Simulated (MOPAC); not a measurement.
# CH5ClGeS (SMILES C[S][GeH2][Cl]): PM7

Aim: the adiabatic ionisation energy of CH5ClGeS at PM7, from 2 runs. 

Program for the calculation: MOPAC 23.2.5.

2 further runs of the same task are left out: 1 that didn't finish, 1 set aside as unsound or not needed.

**1. The structure to begin with**

CH5ClGeS has 9 atoms, charge 0, and is taken as a singlet. SMILES: `C[S][GeH2][Cl]`. All atoms were displaced at random from a relaxed shape. The run starts from this shape.

Bond lengths: C1–S2 1.813 Å, S2–Ge3 2.185 Å, Ge3–Cl4 2.166 Å, C1–H5 1.087 Å, C1–H6 1.069 Å, C1–H7 1.101 Å, Ge3–H8 1.527 Å, Ge3–H9 1.508 Å. Some angles: C1–S2–Ge3 98.7°, S2–Ge3–Cl4 110.1°, S2–C1–H5 111.4°, S2–C1–H6 112.0°, S2–C1–H7 106.7°, S2–Ge3–H8 109.1°, S2–Ge3–H9 111.8°, Cl4–Ge3–H8 107.2°, Cl4–Ge3–H9 104.7°, H5–C1–H6 111.5°.

**2. A structure relaxation at PM7**

Contents of calc.mop:

```
GRADIENTS SINGLET PRECISE GNORM=0.01 CYCLES=300 DISP PM7 THREADS=1 AUX(PRECISION=6)
PM7 optimise

C     -0.068272 1     1.239392 1    -0.906290 1
S      1.307484 1     0.138255 1    -0.481333 1
Ge     0.270629 1    -1.145243 1     0.951836 1
Cl    -1.347808 1    -2.200555 1    -0.027753 1
H     -0.884831 1     0.693534 1    -1.372498 1
H     -0.405498 1     1.801977 1    -0.061836 1
H      0.317419 1     1.955110 1    -1.648122 1
H      1.245464 1    -2.197615 1     1.475958 1
H     -0.397940 1    -0.342340 1     2.039526 1
```

Started as:

```
$ mopac calc.mop
```

calc.out:

```text
MOPAC v23.2.5
PM7 CALCULATION RESULTS
[...]
 *  GNORM      - EXIT WHEN GRADIENT NORM DROPS BELOW 0.010
[...]
           Empirical Formula: C H5 S Ge Cl  =     9 atoms
      MOLECULAR POINT GROUP   :   C1
[...]
 CYCLE:     1 TIME:   0.016 TIME LEFT:  2.00D  GRAD.:    31.362 HEAT: -24.59847
[...]
 CYCLE:    64 TIME:   0.008 TIME LEFT:  2.00D  GRAD.:     0.010 HEAT: -25.70003
[...]
     SCF FIELD WAS ACHIEVED
[...]
                              SUM =        -25.70003 KCAL/MOL = FINAL HEAT OF FORMATION
          TOTAL ENERGY            =       -722.85693 EV
          ELECTRONIC ENERGY       =      -2034.00125 EV
          CORE-CORE REPULSION     =       1311.14432 EV
          COSMO AREA              =        137.68 SQUARE ANGSTROMS
          COSMO VOLUME            =        133.27 CUBIC ANGSTROMS
          GRADIENT NORM           =          0.00992          =       0.00331 PER ATOM
          IONIZATION POTENTIAL    =          9.211021 EV
          HOMO LUMO ENERGIES (EV) =         -9.211 -2.103
          NO. OF FILLED LEVELS    =         13
          MOLECULAR WEIGHT        =        157.1535         POINT GROUP:  C1
[...]
                             CARTESIAN COORDINATES
   1    C       -0.071408316     1.258756775    -0.941741413
   2    S        1.264665018     0.112390330    -0.483122405
   3   Ge        0.298332088    -1.151895261     1.002556711
   4   Cl       -1.325310928    -2.167912801    -0.067639710
   5    H       -0.946123505     0.731834523    -1.346051798
   6    H       -0.397475971     1.883782850    -0.104347855
   7    H        0.309945928     1.921784284    -1.731660312
   8    H        1.221064818    -2.252314299     1.453191719
   9    H       -0.429004615    -0.432537223     2.100489641
           Empirical Formula: C H5 S Ge Cl  =     9 atoms
      MOLECULAR POINT GROUP   :   C1
[...]
              NET ATOMIC CHARGES AND DIPOLE CONTRIBUTIONS
  ATOM NO.   TYPE          CHARGE      No. of ELECS.   s-Pop       p-Pop       d-Pop
    1          C          -0.474720        4.4747     1.07222     3.40250
    2          S          -0.095750        6.0958     1.90750     4.10399     0.08427
    3         Ge           0.134902        3.8651     1.08119     2.78391
    4         Cl          -0.305022        7.3050     1.99499     5.30599     0.00405
    5          H           0.178734        0.8213     0.82127
    6          H           0.165194        0.8348     0.83481
    7          H           0.177129        0.8229     0.82287
    8          H           0.119369        0.8806     0.88063
    9          H           0.100165        0.8998     0.89984
 DIPOLE           X         Y         Z       TOTAL
 POINT-CHG.     1.346     1.766     2.250     3.162
 HYBRID        -0.761     0.149    -0.208     0.803
 SUM            0.585     1.915     2.043     2.861
[...]
 * JOB ENDED NORMALLY *
[...]
```

It took 0.5 s on 1 thread of Arm Neoverse N1, shared host.

Steps, from the record of the run:

```csv
step,energy from the first frame kept (eV),largest force (eV/Å)
0,0.0000,0.7630
3,-0.0310,0.2692
6,-0.0433,0.1637
9,-0.0468,0.0365
12,-0.0471,0.0136
15,-0.0474,0.0257
18,-0.0476,0.0061
21,-0.0476,0.0071
24,-0.0476,0.0031
27,-0.0476,0.0067
30,-0.0477,0.0084
33,-0.0477,0.0058
36,-0.0477,0.0037
39,-0.0477,0.0018
42,-0.0477,0.0020
45,-0.0477,0.0013
48,-0.0477,0.0015
51,-0.0478,0.0029
54,-0.0475,0.0252
57,-0.0478,0.0027
60,-0.0478,0.0013
63,-0.0478,0.0002
```

After the run. Bond lengths: C1–S2 1.819 Å, S2–Ge3 2.177 Å, Ge3–Cl4 2.194 Å, C1–H5 1.098 Å, C1–H6 1.095 Å, C1–H7 1.100 Å, Ge3–H8 1.505 Å, Ge3–H9 1.501 Å. Some angles: C1–S2–Ge3 102.2°, S2–Ge3–Cl4 105.3°, S2–C1–H5 112.0°, S2–C1–H6 112.7°, S2–C1–H7 107.8°, S2–Ge3–H8 110.9°, S2–Ge3–H9 115.9°, Cl4–Ge3–H8 105.1°, Cl4–Ge3–H9 102.7°, H5–C1–H6 108.6°.

**3. The doublet cation: a geometry optimisation at PM7**

Contents of input.mop:

```
CYCLES=300 CHARGE=1 DOUBLET DISP GNORM=0.05 PM7 AUX(PRECISION=6) THREADS=1
CH5ClGeS

C -0.071408 1 1.258757 1 -0.941741 1
S 1.264665 1 0.112390 1 -0.483122 1
Ge 0.298332 1 -1.151895 1 1.002557 1
Cl -1.325311 1 -2.167913 1 -0.067640 1
H -0.946124 1 0.731835 1 -1.346052 1
H -0.397476 1 1.883783 1 -0.104348 1
H 0.309946 1 1.921784 1 -1.731660 1
H 1.221065 1 -2.252314 1 1.453192 1
H -0.429005 1 -0.432537 1 2.100490 1
```

Started as:

```
$ mopac input.mop
```

input.out (excerpt; [...] marks lines left out):

```text
MOPAC v23.2.5
PM7 CALCULATION RESULTS
[...]
 *  GNORM      - EXIT WHEN GRADIENT NORM DROPS BELOW 0.050
[...]
           Empirical Formula: C H5 S Ge Cl  =     9 atoms
      MOLECULAR POINT GROUP   :   C1
[...]
 CYCLE:     1 TIME:   0.031 TIME LEFT:  2.00D  GRAD.:    61.618 HEAT:  178.8673
[...]
 CYCLE:   140 TIME:   0.008 TIME LEFT:  2.00D  GRAD.:     0.039 HEAT:  173.8151
[...]
     SCF FIELD WAS ACHIEVED
[...]
                              SUM =        173.81509 KCAL/MOL = FINAL HEAT OF FORMATION
          TOTAL ENERGY            =       -714.20758 EV
          ELECTRONIC ENERGY       =      -2045.56888 EV
          CORE-CORE REPULSION     =       1331.36130 EV
          COSMO AREA              =        136.82 SQUARE ANGSTROMS
          COSMO VOLUME            =        133.12 CUBIC ANGSTROMS
          GRADIENT NORM           =          0.03873          =       0.01291 PER ATOM
          IONIZATION POTENTIAL    =         14.835181 EV
          ALPHA SOMO LUMO (EV)    =        -14.966 -7.071
          BETA  SOMO LUMO (EV)    =        -14.835 -8.024
          NO. OF ALPHA ELECTRONS  =         13
          NO. OF BETA  ELECTRONS  =         12
          MOLECULAR WEIGHT        =        157.1535         POINT GROUP:  Cs
[...]
                             CARTESIAN COORDINATES
[...]
              NET ATOMIC CHARGES AND DIPOLE CONTRIBUTIONS
  ATOM NO.   TYPE          CHARGE      No. of ELECS.   s-Pop       p-Pop       d-Pop
    1          C          -0.635841        4.6358     1.07752     3.55832
    2          S           0.516112        5.4839     1.87524     3.48154     0.12711
    3         Ge           0.334658        3.6653     1.13337     2.53197
    4         Cl          -0.205139        7.2051     1.99583     5.20434     0.00497
    5          H           0.242818        0.7572     0.75718
    6          H           0.243135        0.7569     0.75686
    7          H           0.238759        0.7612     0.76124
    8          H           0.132683        0.8673     0.86732
    9          H           0.132815        0.8672     0.86718
 DIPOLE           X         Y         Z       TOTAL
 POINT-CHG.     4.422     3.314     0.073     5.526
 HYBRID        -0.898     0.253    -0.812     1.237
 SUM            3.524     3.567    -0.739     5.068
[...]
                    (S**2)  =    0.768242
[...]
 * JOB ENDED NORMALLY *
[...]
```

It took 1.6 s on 1 thread of Arm Neoverse N1, shared host.

Steps, from the record of the run:

```csv
step,energy from the first frame kept (eV),largest force (eV/Å)
0,0.0000,1.6924
6,-0.1539,0.1964
12,-0.1637,0.0665
18,-0.1696,0.1509
24,-0.1839,0.0477
30,-0.1927,0.0352
36,-0.1932,0.0281
42,-0.1943,0.0754
48,-0.1945,0.1072
54,-0.1953,0.0661
60,-0.1956,0.0506
66,-0.1962,0.0400
72,-0.1998,0.1460
78,-0.2028,0.0215
84,-0.2063,0.0225
90,-0.2122,0.1443
96,-0.2166,0.0375
102,-0.2174,0.0547
108,-0.2188,0.0779
114,-0.2190,0.0136
120,-0.2191,0.0082
126,-0.2191,0.0098
132,-0.2191,0.0022
138,-0.2191,0.0024
139,-0.2191,0.0012
```

After the run. Bond lengths: C1–S2 1.739 Å, S2–Ge3 2.291 Å, Ge3–Cl4 2.148 Å, C1–H5 1.116 Å, C1–H6 1.116 Å, C1–H7 1.116 Å, Ge3–H8 1.499 Å, Ge3–H9 1.499 Å. Some angles: C1–S2–Ge3 106.9°, S2–Ge3–Cl4 101.8°, S2–C1–H5 115.4°, S2–C1–H6 115.4°, S2–C1–H7 112.1°, S2–Ge3–H8 108.1°, S2–Ge3–H9 108.1°, Cl4–Ge3–H8 108.9°, Cl4–Ge3–H9 108.9°, H5–C1–H6 103.3°.

**4. Outcome**

At PM7:

```
                                                               quantity           value
                                    run 1, PM7: total energy at the end    -26.56450 Eh
                                              run 1, PM7: dipole moment          2.86 D
                                                run 1, PM7: HOMO energy        -9.21 eV
                                                run 1, PM7: LUMO energy        -2.10 eV
                                              run 1, PM7: HOMO–LUMO gap         7.11 eV
                                          run 1, PM7: dispersion energy    -1.76 kJ/mol
                                          run 1, PM7: heat of formation  -25.7 kcal/mol
                                doublet cation: total energy at the end    -26.24664 Eh
                             doublet cation: HOMO energy (over α and β)       -14.84 eV
                             doublet cation: LUMO energy (over α and β)        -8.02 eV
                                      doublet cation: dispersion energy    -1.52 kJ/mol
                                      doublet cation: heat of formation  173.8 kcal/mol
                                                   doublet cation: ⟨S²⟩           0.768
adiabatic ionisation energy (to the doublet cation, no zero-point term)        8.652 eV
```

In words: The adiabatic ionisation energy (to the doublet cation, no zero-point term) is 8.65 eV (200 kcal/mol). The optimisation (run 1, PM7) took 63 steps and changed the energy by -0.048 eV. The optimisation (doublet cation) took 139 steps and changed the energy by -0.219 eV.
